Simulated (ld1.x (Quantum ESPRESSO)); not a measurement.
# Ir: generating and testing a TM potential

Task: generate the file, and judge it by its errors in other configurations, its logarithmic derivatives, its ghosts and its cutoff.

The numbers are computed with ld1.x (Quantum ESPRESSO) 7.5 (PBE, scalar-relativistic, spin-unpolarised reference atom).

### 1 Starting point

The settings as typed:

```
element                 : iridium (Ir, Z = 77)
type                    : norm-conserving Troullier–Martins (Kleinman–Bylander form)
frozen core             : [Xe] 4f14
valence charge          : 9
reference configuration : 5d7 6s2 6p0
partial waves           : 6s (bound): rc 2.15 bohr; 5d (bound): rc 1.90 bohr; 6p (bound, empty): rc 2.35 bohr
local potential         : the p channel
core correction         : a·sin(br)/r model core, default radius (core density twice the valence density)
```

The outer shells as boxes (Hund's rule for the drawing; the calculation is spin-unpolarised):

```
[Xe] core
4f [↑↓][↑↓][↑↓][↑↓][↑↓][↑↓][↑↓]
5d [↑↓][↑↓][↑ ][↑ ][↑ ]
6s [↑↓]
6p [  ][  ][  ]
```

An earlier all-electron run gives the scale for the radii.

All-electron outer shells of the reference configuration (PBE, scalar-relativistic, ld1.x):

| shell | level (eV) | outermost node (bohr) | outermost maximum (bohr) |
| --- | --- | --- | --- |
| 4f | -62.19 | – | 0.39 |
| 5p | -54.70 | 0.54 | 1.01 |
| 5d | -7.15 | 0.59 | 1.29 |
| 6s | -6.33 | 1.17 | 2.38 |
| 6p | -1.22 | 1.39 | 3.47 |

### 2 Generating the potential

Input file Ir.in:

```
 &input
   title='Ir', zed=77., rel=1, dft='PBE', iswitch=3,
   config='[Xe] 4f14 5d7 6s2 6p0',
   nld=3, rlderiv=2.55, eminld=-3.0, emaxld=5.0, deld=0.02
 /
 &inputp
   pseudotype=2, tm=.true., lloc=1,
   nlcc=.true.,
   file_pseudopw='Ir.UPF', file_wfcaegen='ae.wfc', file_wfcncgen='nc.wfc', file_beta='beta', file_chi='chi'
 /
3
6S  1  0   2.00   0.00  2.15  2.15  0.0
5D  3  2   7.00   0.00  1.90  1.90  0.0
6P  2  1   0.00   0.00  2.35  2.35  0.0
 &test
   configts(1)='5d7 6s2 6p0'
 /
```

Launch:

```console
$ ld1.x < Ir.in > Ir.out
```

The output, Ir.out (without the banner and most projector matrices):

```text
     Program LD1 v.7.5
     --------------------------- All-electron run ----------------------------

     Ir
     scalar relativistic calculation

     atomic number is 77.00
     dft =PBE   lsd =0 sic =0 latt =0  beta=0.20 tr2=1.0E-14
     Exchange-correlation= PBE
                           (   1   4   3   4   0   0   0)
     mesh =1277 r(mesh) = 100.10249 a.u. xmin = -7.00 dx = 0.01250
     1 Ry =  13.60569312 eV, c = 137.03599908

     n l     nl                  e(Ry)          e(Ha)          e(eV)
     1 0     1S 1( 2.00)     -5596.0956     -2798.0478    -76138.7589
     2 0     2S 1( 2.00)      -978.9318      -489.4659    -13319.0457
     2 1     2P 1( 6.00)      -850.3235      -425.1617    -11569.2402
     3 0     3S 1( 2.00)      -228.9657      -114.4829     -3115.2374
     3 1     3P 1( 6.00)      -191.3673       -95.6836     -2603.6843
     4 0     4S 1( 2.00)       -48.8466       -24.4233      -664.5919
     4 1     4P 1( 6.00)       -36.5182       -18.2591      -496.8553
     3 2     3D 1(10.00)      -150.0207       -75.0104     -2041.1361
     5 0     5S 1( 2.00)        -7.2018        -3.6009       -97.9852
     5 1     5P 1( 6.00)        -4.0202        -2.0101       -54.6982
     4 2     4D 1(10.00)       -21.3872       -10.6936      -290.9872
     4 3     4F 1(14.00)        -4.5710        -2.2855       -62.1919
     5 2     5D 1( 7.00)        -0.5253        -0.2627        -7.1472
     6 0     6S 1( 2.00)        -0.4653        -0.2327        -6.3309
     6 1     6P 1( 0.00)        -0.0894        -0.0447        -1.2160

     final scf error:  5.4E-15 reached in  24 iterations

     Etot =  -35655.108730 Ry,  -17827.554365 Ha, -485112.467649 eV

     Ekin =   39651.015484 Ry,   19825.507742 Ha,  539479.548692 eV
     Encl =  -88486.601676 Ry,  -44243.300838 Ha,-1203921.547906 eV
     Eh   =   13872.563745 Ry,    6936.281873 Ha,  188745.845145 eV
     Exc  =    -692.086283 Ry,    -346.043141 Ha,   -9416.313581 eV

     normalization and overlap integrals

     s(1S/1S) =  1.000000  <r> =   0.0174  <r2> =    0.0004  r(max) =   0.0108
     s(2S/2S) =  1.000000  <r> =   0.0736  <r2> =    0.0064  r(max) =   0.0620
     s(2P/2P) =  1.000000  <r> =   0.0662  <r2> =    0.0054  r(max) =   0.0514
     s(3S/3S) =  1.000000  <r> =   0.1904  <r2> =    0.0415  r(max) =   0.1749
     s(3P/3P) =  1.000000  <r> =   0.1913  <r2> =    0.0424  r(max) =   0.1749
     s(4S/4S) =  1.000000  <r> =   0.4233  <r2> =    0.2022  r(max) =   0.3990
     s(4P/4P) =  1.000000  <r> =   0.4505  <r2> =    0.2307  r(max) =   0.4195
     s(3D/3D) =  1.000000  <r> =   0.1733  <r2> =    0.0352  r(max) =   0.1414
     s(5S/5S) =  1.000000  <r> =   0.9777  <r2> =    1.0729  r(max) =   0.8880
     s(5P/5P) =  1.000000  <r> =   1.1338  <r2> =    1.4555  r(max) =   1.0062
     s(4D/4D) =  1.000000  <r> =   0.4784  <r2> =    0.2647  r(max) =   0.4247
     s(4F/4F) =  1.000000  <r> =   0.5352  <r2> =    0.3510  r(max) =   0.3940
     s(5D/5D) =  1.000000  <r> =   1.7200  <r2> =    3.5688  r(max) =   1.2920
     s(6S/6S) =  1.000000  <r> =   2.8992  <r2> =    9.6485  r(max) =   2.3838
     s(6P/6P) =  1.000000  <r> =   4.6523  <r2> =   25.8301  r(max) =   3.4684

     ------------------------ End of All-electron run ------------------------

     --------------------- Generating NC pseudopotential ---------------------

      Generating local pot.: lloc=1, matching radius rcloc =   2.3500

      Computing core charge for nlcc:

       r > 1.20 : true rho core
       r < 1.20 : rho core = a sin(br)/r    a=  14.19  b=   2.13

      Integrated core pseudo-charge :  11.49

      Wfc   6S  rcut= 2.130  Using Troullier-Martins method

      Wfc   5D  rcut= 1.880  Using Troullier-Martins method

     ------------------- End of pseudopotential generation -------------------

     [... the all-electron block is printed once more ...]


     Computing logarithmic derivative in   2.55350
     Computing logarithmic derivative in   2.55350
     Computing the partial wave expansion
     R is outside the sphere for l=    0 j= 0.00
       no projector for channel:   1
     R is outside the sphere for l=    2 j= 0.00

     ---------------------- Testing the pseudopotential ----------------------

     Ir
     scalar relativistic calculation

     atomic number is 77.00   valence charge is  9.00
     dft =PBE   lsd =0 sic =0 latt =0  beta=0.20 tr2=1.0E-14
     mesh =1277 r(mesh) = 100.10249 xmin = -7.00 dx = 0.01250

     n l     nl             e AE (Ry)        e PS (Ry)    De AE-PS (Ry)
     3 2     5D   1( 7.00)       -0.52531       -0.52531        0.00000
     1 0     6S   1( 2.00)       -0.46532       -0.46532        0.00000
     2 1     6P   1( 0.00)       -0.08937       -0.08937        0.00000

     eps = 6.1E-15  iter =  5

     Etot =  -35655.108730 Ry,  -17827.554365 Ha, -485112.467649 eV
     Etotps =   -58.900466 Ry,     -29.450233 Ha,    -801.381670 eV

     Ekin =      30.884958 Ry,      15.442479 Ha,     420.211263 eV
     Encl =     -70.379138 Ry,     -35.189569 Ha,    -957.556957 eV
     Ehrt =      37.459749 Ry,      18.729875 Ha,     509.665852 eV
     Ecxc =     -28.302011 Ry,     -14.151005 Ha,    -385.068474 eV
     (Ecc =     -18.011516 Ry,      -9.005758 Ha,    -245.059153 eV)
     Epseu=     -28.564025 Ry,     -14.282012 Ha,    -388.633354 eV

     ---------------------- End of pseudopotential test ----------------------
```

It took 1.8 s on 1 thread of Neoverse-V1, shared host. (Generation and the later configuration tests together.)

All-electron and pseudo partial waves u(r) = r·R(r), from the program's wave files:

```tsv
r (bohr)	5d AE	5d PS
0.118	0.2549	0.0034
0.235	-0.1418	0.0254
0.353	-0.3869	0.0801
0.470	-0.2701	0.1710
0.588	0.0029	0.2933
0.705	0.2804	0.4304
0.822	0.5053	0.5647
0.940	0.6658	0.6799
1.058	0.7655	0.7638
1.175	0.8163	0.8123
1.292	0.8318	0.8295
1.410	0.8225	0.8217
1.528	0.7966	0.7965
1.645	0.7608	0.7608
1.763	0.7188	0.7188
1.880	0.6744	0.6744
1.998	0.6289	0.6289
2.115	0.5845	0.5845
2.232	0.5415	0.5415
2.350	0.5001	0.5001
2.468	0.4610	0.4610
2.585	0.4246	0.4246
2.702	0.3906	0.3906
2.820	0.3587	0.3587
2.938	0.3292	0.3292
3.055	0.3021	0.3021
```

### 3 Configuration tests

Input file Ir.test.in:

```
 &input
   title='Ir', zed=77., rel=1, dft='PBE', iswitch=2,
   config='[Xe] 4f14 5d7 6s2 6p0'
 /
 &test
   file_pseudo='Ir.UPF', nconf=8,
   configts(1)='5d7 6s2 6p0',
   configts(2)='5d7 6s1 6p0',
   configts(3)='5d7 6s0 6p0',
   configts(4)='5d6 6s0 6p0',
   configts(5)='5d8 6s1 6p0',
   configts(6)='5d7 6s0 6p2',
   configts(7)='5d8 6s0 6p0',
   configts(8)='5d7.5 6s1.5 6p0'
 /
```

Launch:

```console
$ ld1.x < Ir.test.in > Ir.test.out
```

Ir.test.out, the pseudopotential blocks, each with the warnings that came before it:

```text
     ---------------------- Testing the pseudopotential ----------------------

     Ir
     scalar relativistic calculation

     atomic number is 77.00   valence charge is  9.00
     dft =PBE   lsd =0 sic =0 latt =0  beta=0.20 tr2=1.0E-14
     mesh =1277 r(mesh) = 100.10249 xmin = -7.00 dx = 0.01250

     n l     nl             e AE (Ry)        e PS (Ry)    De AE-PS (Ry)
     3 2     5D   1( 7.00)       -0.52531       -0.52531        0.00000
     1 0     6S   1( 2.00)       -0.46532       -0.46532        0.00000
     2 1     6P   1( 0.00)       -0.08937       -0.08937        0.00000

     eps = 9.8E-15  iter =  5

     Etot =  -35655.108730 Ry,  -17827.554365 Ha, -485112.467649 eV
     Etotps =   -58.900466 Ry,     -29.450233 Ha,    -801.381664 eV

     Ekin =      30.884959 Ry,      15.442480 Ha,     420.211274 eV
     Encl =     -70.379138 Ry,     -35.189569 Ha,    -957.556960 eV
     Ehrt =      37.459749 Ry,      18.729875 Ha,     509.665855 eV
     Ecxc =     -28.302011 Ry,     -14.151005 Ha,    -385.068475 eV
     (Ecc =     -18.011516 Ry,      -9.005758 Ha,    -245.059153 eV)
     Epseu=     -28.564025 Ry,     -14.282012 Ha,    -388.633358 eV

     ---------------------- End of pseudopotential test ----------------------

     ---------------------- Testing the pseudopotential ----------------------

     Ir
     [...]
     n l     nl             e AE (Ry)        e PS (Ry)    De AE-PS (Ry)
     3 2     5D   1( 7.00)       -1.12623       -1.12723        0.00100
     1 0     6S   1( 1.00)       -0.99710       -0.99920        0.00210
     2 1     6P   1( 0.00)       -0.52978       -0.53140        0.00163

     eps = 6.3E-15  iter =  7

     Etot =  -35654.382617 Ry,  -17827.191308 Ha, -485102.588376 eV
     Etotps =   -58.173111 Ry,     -29.086555 Ha,    -791.485495 eV
     dEtot_ae =       0.726113 Ry
     dEtot_ps =       0.727355 Ry,   Delta E=      -0.001242 Ry

     [...]
     ---------------------- End of pseudopotential test ----------------------

     ---------------------- Testing the pseudopotential ----------------------

     Ir
     [...]
     n l     nl             e AE (Ry)        e PS (Ry)    De AE-PS (Ry)
     3 2     5D   1( 7.00)       -1.79401       -1.79609        0.00208
     1 0     6S   1( 0.00)       -1.57894       -1.58345        0.00451
     2 1     6P   1( 0.00)       -1.03352       -1.03957        0.00605  !

     eps = 1.5E-15  iter =  7

     Etot =  -35653.098698 Ry,  -17826.549349 Ha, -485085.119762 eV
     Etotps =   -56.885413 Ry,     -28.442707 Ha,    -773.965477 eV
     dEtot_ae =       2.010033 Ry
     dEtot_ps =       2.015053 Ry,   Delta E=      -0.005020 Ry

     [...]
     ---------------------- End of pseudopotential test ----------------------

     Warning: n=1, l=0 expected 0 nodes, found 1
     ---------------------- Testing the pseudopotential ----------------------

     Ir
     [...]
     n l     nl             e AE (Ry)        e PS (Ry)    De AE-PS (Ry)
     3 2     5D   1( 6.00)       -2.71097       -2.73939        0.02842  !
     1 0     6S   1( 0.00)       -2.30919       -2.30919        0.00000
     2 1     6P   1( 0.00)       -1.66297       -1.68516        0.02219  !

     eps = 1.0E-15  iter =  7

     Etot =  -35650.853964 Ry,  -17825.426982 Ha, -485054.578605 eV
     Etotps =   -54.625823 Ry,     -27.312912 Ha,    -743.222187 eV
     dEtot_ae =       4.254766 Ry
     dEtot_ps =       4.274643 Ry,   Delta E=      -0.019876 Ry

     [...]
     ---------------------- End of pseudopotential test ----------------------

     ---------------------- Testing the pseudopotential ----------------------

     Ir
     [...]
     n l     nl             e AE (Ry)        e PS (Ry)    De AE-PS (Ry)
     3 2     5D   1( 8.00)       -0.39811       -0.38774       -0.01037  !
     1 0     6S   1( 1.00)       -0.40788       -0.41028        0.00241
     2 1     6P   1( 0.00)       -0.06712       -0.06937        0.00225

     eps = 3.5E-15  iter = 19

     Etot =  -35655.133255 Ry,  -17827.566627 Ha, -485112.801320 eV
     Etotps =   -58.917582 Ry,     -29.458791 Ha,    -801.614541 eV
     dEtot_ae =      -0.024524 Ry
     dEtot_ps =      -0.017116 Ry,   Delta E=      -0.007408 Ry

     [...]
     ---------------------- End of pseudopotential test ----------------------

     ---------------------- Testing the pseudopotential ----------------------

     Ir
     [...]
     n l     nl             e AE (Ry)        e PS (Ry)    De AE-PS (Ry)
     3 2     5D   1( 7.00)       -0.76788       -0.76802        0.00014
     1 0     6S   1( 0.00)       -0.63785       -0.63830        0.00045
     2 1     6P   1( 2.00)       -0.20760       -0.20745       -0.00016

     eps = 9.0E-16  iter = 13

     Etot =  -35654.299704 Ry,  -17827.149852 Ha, -485101.460291 eV
     Etotps =   -58.090231 Ry,     -29.045116 Ha,    -790.357858 eV
     dEtot_ae =       0.809026 Ry
     dEtot_ps =       0.810235 Ry,   Delta E=      -0.001209 Ry

     [...]
     ---------------------- End of pseudopotential test ----------------------

     ---------------------- Testing the pseudopotential ----------------------

     Ir
     [...]
     n l     nl             e AE (Ry)        e PS (Ry)    De AE-PS (Ry)
     3 2     5D   1( 8.00)       -0.97584       -0.96392       -0.01192  !
     1 0     6S   1( 0.00)       -0.92093       -0.92542        0.00449
     2 1     6P   1( 0.00)       -0.48434       -0.48856        0.00422

     eps = 3.2E-15  iter =  7

     Etot =  -35654.474234 Ry,  -17827.237117 Ha, -485103.834890 eV
     Etotps =   -58.254954 Ry,     -29.127477 Ha,    -792.599025 eV
     dEtot_ae =       0.634496 Ry
     dEtot_ps =       0.645512 Ry,   Delta E=      -0.011016 Ry

     [...]
     ---------------------- End of pseudopotential test ----------------------

     ---------------------- Testing the pseudopotential ----------------------

     Ir
     [...]
     n l     nl             e AE (Ry)        e PS (Ry)    De AE-PS (Ry)
     3 2     5D   1( 7.50)       -0.45974       -0.45313       -0.00661  !
     1 0     6S   1( 1.50)       -0.43595       -0.43683        0.00088
     2 1     6P   1( 0.00)       -0.07790       -0.07885        0.00095

     eps = 8.2E-15  iter = 10

     Etot =  -35655.129718 Ry,  -17827.564859 Ha, -485112.753202 eV
     Etotps =   -58.919343 Ry,     -29.459672 Ha,    -801.638503 eV
     dEtot_ae =      -0.020988 Ry
     dEtot_ps =      -0.018877 Ry,   Delta E=      -0.002110 Ry

     [...]
     ---------------------- End of pseudopotential test ----------------------
```

Excitation and ionisation energies from 5d7 6s2 6p0, with the error of the potential. A star marks tests that logged a warning.

| valence configuration | charge | ΔE all-electron (eV) | error AE − PS (meV) |
| --- | --- | --- | --- |
| 5d7 6s1 6p0 | +1 | 9.879 | -17 |
| 5d7 6s0 6p0 | +2 | 27.348 | -68 |
| 5d6 6s0 6p0 * | +3 | 57.889 | -270 |
| 5d8 6s1 6p0 | 0 | -0.334 | -101 |
| 5d7 6s0 6p2 | 0 | 11.007 | -16 |
| 5d8 6s0 6p0 | +1 | 8.633 | -150 |
| 5d7.5 6s1.5 6p0 | 0 | -0.286 | -29 |

### 4 Does it scatter like the atom?

Taken from the files of the generation run. The phase is arctan(r·u′/u) with u = r·R, unwrapped, with energies in Ry. A pole is an energy at which the radial function vanishes at the test radius. The pseudo phase is shifted by a multiple of π to meet the all-electron one at the reference energy. Levels narrower than the energy grid can be missing from the poles. The last column is the largest difference on the grid between −1 and +1 Ry.

```tsv
channel	radius (bohr)	reference (Ry)	poles AE	poles PS	window around the reference with phases within 0.05 rad (Ry)	largest difference near zero (rad)
s	2.55	-0.47	1.94	-2.40, 2.28	-1.8 to 3.6	0.020
p	2.55	-0.09	3.75	2.22	below 0.5	0.124
d	2.55	-0.53	-0.06	-0.02	below 0.9	0.047
```

Phases (rad) along the scan:

```tsv
E (Ry)	p AE	p PS	d AE	d PS
-3.00	1.353	1.327	1.333	1.339
-2.52	1.323	1.304	1.305	1.313
-2.04	1.288	1.272	1.261	1.272
-1.56	1.242	1.230	1.179	1.195
-1.08	1.174	1.165	0.931	0.959
-0.60	1.062	1.057	-0.809	-0.806
-0.12	0.838	0.838	-1.543	-1.530
0.36	0.303	0.277	-1.696	-1.669
0.84	-0.585	-0.709	-1.788	-1.742
1.32	-1.090	-1.224	-1.882	-1.801
1.80	-1.304	-1.446	-2.018	-1.864
2.28	-1.414	-1.587	-2.279	-1.945
2.76	-1.483	-1.731	-2.915	-2.067
3.24	-1.531	-2.004	-3.820	-2.279
3.72	-1.569	-3.119	-4.254	-2.700
4.20	-1.601	-4.204	-4.439	-3.400
4.68	-1.631	-4.452	-4.537	-3.959
```

### 5 Cutoff and ghost test in a Bessel basis

This step uses the generator's waves and projectors in a separate script. Basis: spherical Bessel functions vanishing at 20 bohr, q² up to the cutoff; potential fixed at the reference.

All-electron valence levels (Ry): 6s -0.4653, 5d -0.5253, 6p -0.0894. The lowest levels of each channel (Ry) by cutoff; the last column sums, over occupied levels, occupation times the distance from the level at 400 Ry. A positive value at high cutoff is not a bound level.

```tsv
cutoff (Ry)	s #1	s #2	d #1	p #1	f #1	Σ f·Δε (mRy)
8	-1.8813	-0.4590	0.0532	-0.0830	0.1136	4062.2
10	-2.2447	-0.4592	0.0347	-0.0835	0.1136	3932.3
15	-2.4225	-0.4625	-0.1903	-0.0876	0.1136	2351.1
18	-2.4250	-0.4644	-0.3652	-0.0887	0.1136	1122.7
25	-2.4348	-0.4648	-0.4815	-0.0891	0.1136	307.6
30	-2.4364	-0.4649	-0.5124	-0.0892	0.1136	91.2
40	-2.4394	-0.4653	-0.5249	-0.0893	0.1136	3.2
45	-2.4400	-0.4653	-0.5252	-0.0893	0.1136	1.1
50	-2.4401	-0.4653	-0.5252	-0.0893	0.1136	0.7
55	-2.4406	-0.4653	-0.5252	-0.0893	0.1136	0.7
60	-2.4414	-0.4653	-0.5252	-0.0893	0.1136	0.5
400	-2.4426	-0.4653	-0.5253	-0.0893	0.1136	0.0
```

The sum stays within 10 mRy from 40 Ry and within 1 mRy from 50 Ry. The sum leaves out empty levels, which can need more. Ghost test: ghost state, bound below the all-electron valence or empty levels of the same l: s at -33.2 eV.

### 6 Outcome

| quantity | value |
| --- | --- |
| cutoffs for 10 and 1 mRy, occupied levels | 40 Ry and 50 Ry |
| bound ghosts | s at -33.23 eV |
| largest test error (AE − PS) | -270 meV, for 5d6 6s0 6p0 (this test logged a warning) |
| largest phase difference near zero energy, channels read | 0.124 rad |

It has a bound ghost (s), a state that the atom doesn't have, and that rules the file out. The worst unpolarised test, 5d6 6s0 6p0, is off by 270 meV on 57.9 eV; by total energies transferability rates as poor. That test lies far up in energy; among those under 40 eV, nearer to bonding, the largest error is 150 meV. The potential is of middling hardness: the looser tolerance needs 40 Ry. The slowest occupied level is 5d: taken alone it needs 40 Ry to come within 1 mRy, against 18 Ry for 6s. Near zero energy the largest phase difference among the channels read is 0.12 rad, in the p channel.
